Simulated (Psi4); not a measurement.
**InSiH3ClO (SMILES [SiH3][O][In][Cl]) at UDSD-PBEP86/def2-SVP (core potential, density fitting for correlation)**

What is the vertical doublet–quartet gap of InSiH3ClO at UDSD-PBEP86/def2-SVP (core potential, density fitting for correlation)? 

The results are computed with Psi4 1.11.

4 further runs of the same task are left out: 1 that didn't finish, 3 set aside as unsound or not needed. Runs told in other sessions of the task aren't counted.

## Step 1: Starting point

The species is InSiH3ClO (7 atoms), meant as a doublet with charge 0. As SMILES, `[SiH3][O][In][Cl]`. Geometry: relaxed at PBE0-D4/def2-TZVP. This is one conformer, not always the lowest.

Bond lengths: Si1–O2 1.634 Å, O2–In3 1.993 Å, In3–Cl4 2.351 Å, Si1–H5 1.491 Å, Si1–H6 1.486 Å, Si1–H7 1.491 Å. Angles: Si1–O2–In3 137.3°, O2–In3–Cl4 115.6°, O2–Si1–H5 111.6°, O2–Si1–H6 108.5°, O2–Si1–H7 111.6°, H5–Si1–H6 108.8°, H5–Si1–H7 107.5°, H6–Si1–H7 108.8°.

## Step 2: The energy at UDSD-PBEP86/def2-SVP (core potential, density fitting for correlation)

calc.py reads:

```python
import psi4

psi4.set_memory(2200000000)
psi4.set_num_threads(1)
psi4.core.set_output_file('output.dat', False)

molecule = psi4.geometry("""
0 2
Si     0.016600     1.144600     0.460800
O      0.203700    -0.441600     0.114500
In    -0.437600    -1.723300    -1.270600
Cl     0.330700    -3.933200    -1.041200
H      0.496200     2.009500    -0.655300
H      0.803700     1.457800     1.681900
H     -1.413400     1.486100     0.709900
symmetry c1
no_reorient
no_com
""")

psi4.set_options({
    'reference': 'uks',
    'puream': True,
    'e_convergence': 1e-09,
    'd_convergence': 1e-08,
    'scf_type': 'pk',
    'dft_radial_points': 99,
    'dft_spherical_points': 590,
    'num_frozen_docc': 15,
    'maxiter': 100,
})

e_tot = psi4.energy("dsd-pbep86/def2-SVP", molecule=molecule)
print(f'total energy {e_tot:.8f} hartree = {e_tot * 27.211386:.5f} eV')
```

Launch:

```console
$ python calc.py
```

output.dat:

```text
[...]
    !!!  WARNING: ECP capability is in beta. Please check occupations closely.  !!!
[...]
  Running in c1 symmetry.
[...]
  Nuclear repulsion =  283.742748487817153
[...]
  Multiplicity = 2
[...]
  Nalpha       = 32
  Nbeta        = 31
[...]
    Number of basis functions: 91
[...]
   @UKS iter   1: -1014.93920419735105   -1.51157e+00   7.09717e-03 ADIIS/DIIS
[...]
   @UKS iter  15: -1015.14143360001640   -3.97904e-12   4.54702e-09 DIIS
[...]
   @S^2 Observed:                7.582247877E-01
[...]
    Orbital Energies [Eh]
    ---------------------
    Alpha Occupied:
       1A   -103.622514     2A    -67.841223     3A    -20.045886
       4A    -10.157875     5A     -7.731771     6A     -7.725286
       7A     -7.725193     8A     -5.845564     9A     -5.184646
      10A     -4.040580    11A     -4.039395    12A     -4.039295
      13A     -3.495381    14A     -3.490949    15A     -3.487166
      16A     -1.171920    17A     -1.014245    18A     -0.985940
      19A     -0.983925    20A     -0.983753    21A     -0.976686
      22A     -0.943434    23A     -0.655688    24A     -0.550959
      25A     -0.491577    26A     -0.485667    27A     -0.474779
      28A     -0.410211    29A     -0.408854    30A     -0.406265
      31A     -0.395634    32A     -0.318310
[...]
  @UKS Final Energy: -1015.14143360001640
   => Energetics <=
    Nuclear Repulsion Energy =            283.7427484878171526
    One-Electron Energy =               -2042.7401683902103287
    Two-Electron Energy =                 765.4460636881093478
    DFT Exchange-Correlation Energy =     -21.5900773857325490
    Empirical Dispersion Energy =           0.0000000000000000
    VV10 Nonlocal Energy =                  0.0000000000000000
    Total Energy =                      -1015.1414336000163985
  UHF NO Occupations:
  HONO-2 :   30  A 1.9986798
  HONO-1 :   31  A 1.9976855
[...]
 Multipole Moments:
 ------------------------------------------------------------------------------------
     Multipole            Electronic (a.u.)      Nuclear  (a.u.)        Total (a.u.)
 ------------------------------------------------------------------------------------
 L = 1.  Multiply by 2.5417464519 to convert [e a0] to [Debye]
 Dipole X            :          2.7391164           -3.4377898           -0.6986733
 Dipole Y            :        162.2322732         -161.7769970            0.4552763
 Dipole Z            :         65.8662090          -66.6682149           -0.8020059
 Magnitude           :                                                    1.1569937
[...]
```

On the terminal:

```text
total energy -1015.39903728 hartree = -27630.41515 eV
```

Wall time 29 s (1 thread of AMD EPYC 7R43 (Zen 3), shared host); peak memory 1.1 GiB.

## Step 3: The quartet, same level

clh3inosi.in reads:

```
memory 2.2 GB

molecule geom {
  0 4
  Si
  O 1 R2
  In 2 R3 1 A3
  Cl 3 R4 2 A4 1 D4
  H 1 R5 2 A5 3 D5
  H 1 R6 5 A6 2 D6
  H 1 R7 6 A7 5 D7

  R2 = 1.634307
  R3 = 1.993119
  A3 = 137.26934
  R4 = 2.350865
  A4 = 115.56496
  D4 = -179.94052
  R5 = 1.491223
  A5 = 111.56215
  D5 = -60.19969
  R6 = 1.486172
  A6 = 108.80765
  D6 = 119.72306
  R7 = 1.491165
  A7 = 108.80649
  D7 = -116.83845
  symmetry c1
  no_reorient
  no_com
}

set {
  basis                def2-SVP
  reference            uks
  puream               true
  e_convergence        1e-09
  d_convergence        1e-08
  scf_type             pk
  dft_radial_points    99
  dft_spherical_points 590
  num_frozen_docc      15
  maxiter              100
}

energy("dsd-pbep86")
```

Launch:

```console
$ psi4 clh3inosi.in clh3inosi.out -n 1
```

clh3inosi.out:

```text
[...]
    !!!  WARNING: ECP capability is in beta. Please check occupations closely.  !!!
[...]
  Running in c1 symmetry.
[...]
  Nuclear repulsion =  283.742764124142354
[...]
  Multiplicity = 4
[...]
  Nalpha       = 33
  Nbeta        = 30
[...]
    Number of basis functions: 91
[...]
   @UKS iter   1: -1014.67085167535970   -1.16789e+00   7.04816e-03 ADIIS/DIIS
[...]
   @UKS iter  23: -1014.95677086619924   -7.04858e-12   5.73041e-09 DIIS
[...]
   @S^2 Observed:                3.762351407E+00
[...]
    Orbital Energies [Eh]
    ---------------------
    Alpha Occupied:
       1A   -103.583046     2A    -67.920411     3A    -20.243435
       4A    -10.118400     5A     -7.691998     6A     -7.686466
       7A     -7.685899     8A     -5.929461     9A     -5.144891
      10A     -4.125395    11A     -4.122180    12A     -4.121805
      13A     -3.454363    14A     -3.450479    15A     -3.448982
      16A     -1.378796    17A     -0.976933    18A     -0.959911
      19A     -0.946232    20A     -0.944813    21A     -0.940003
      22A     -0.907045    23A     -0.769378    24A     -0.723198
      25A     -0.667513    26A     -0.635200    27A     -0.504099
      28A     -0.490392    29A     -0.457827    30A     -0.379206
      31A     -0.372589    32A     -0.315996    33A     -0.173877
[...]
  @UKS Final Energy: -1014.95677086619924
   => Energetics <=
    Nuclear Repulsion Energy =            283.7427641241423544
    One-Electron Energy =               -2041.2527782294155259
    Two-Electron Energy =                 764.1209399019423927
    DFT Exchange-Correlation Energy =     -21.5676966628686202
    Empirical Dispersion Energy =           0.0000000000000000
    VV10 Nonlocal Energy =                  0.0000000000000000
    Total Energy =                      -1014.9567708661992356
  UHF NO Occupations:
  HONO-2 :   31  A 1.0000000
  HONO-1 :   32  A 1.0000000
[...]
 Multipole Moments:
 ------------------------------------------------------------------------------------
     Multipole            Electronic (a.u.)      Nuclear  (a.u.)        Total (a.u.)
 ------------------------------------------------------------------------------------
 L = 1.  Multiply by 2.5417464519 to convert [e a0] to [Debye]
 Dipole X            :          0.0256860           -0.0242448            0.0014412
 Dipole Y            :        -34.6655193           35.0371394            0.3716201
 Dipole Z            :         24.4813560          -27.4518571           -2.9705011
 Magnitude           :                                                    2.9936567
[...]
```

It took 38 s on 1 thread of AMD EPYC 7R43 (Zen 3), shared host; peak memory 1.1 GiB.

## Step 4: Outcome

At UDSD-PBEP86/def2-SVP (core potential, density fitting for correlation), 15 core orbitals frozen:

| quantity | value |
| --- | --- |
| doublet: total energy | -1015.39904 Eh |
| doublet: HOMO energy (SCF part's orbitals) (highest over α and β) | -8.66 eV |
| doublet: LUMO energy (SCF part's orbitals) (lowest over α and β) | -2.21 eV |
| doublet: ⟨S²⟩ | 0.758 |
| quartet: total energy | -1015.18594 Eh |
| quartet: HOMO energy (SCF part's orbitals) (highest over α and β) | -4.73 eV |
| quartet: LUMO energy (SCF part's orbitals) (lowest over α and β) | -4.25 eV |
| quartet: ⟨S²⟩ | 3.762 |
| vertical energy of the quartet above the doublet | 5.799 eV |

At this shape the quartet lies 5.80 eV (559 kJ/mol) above the doublet. 
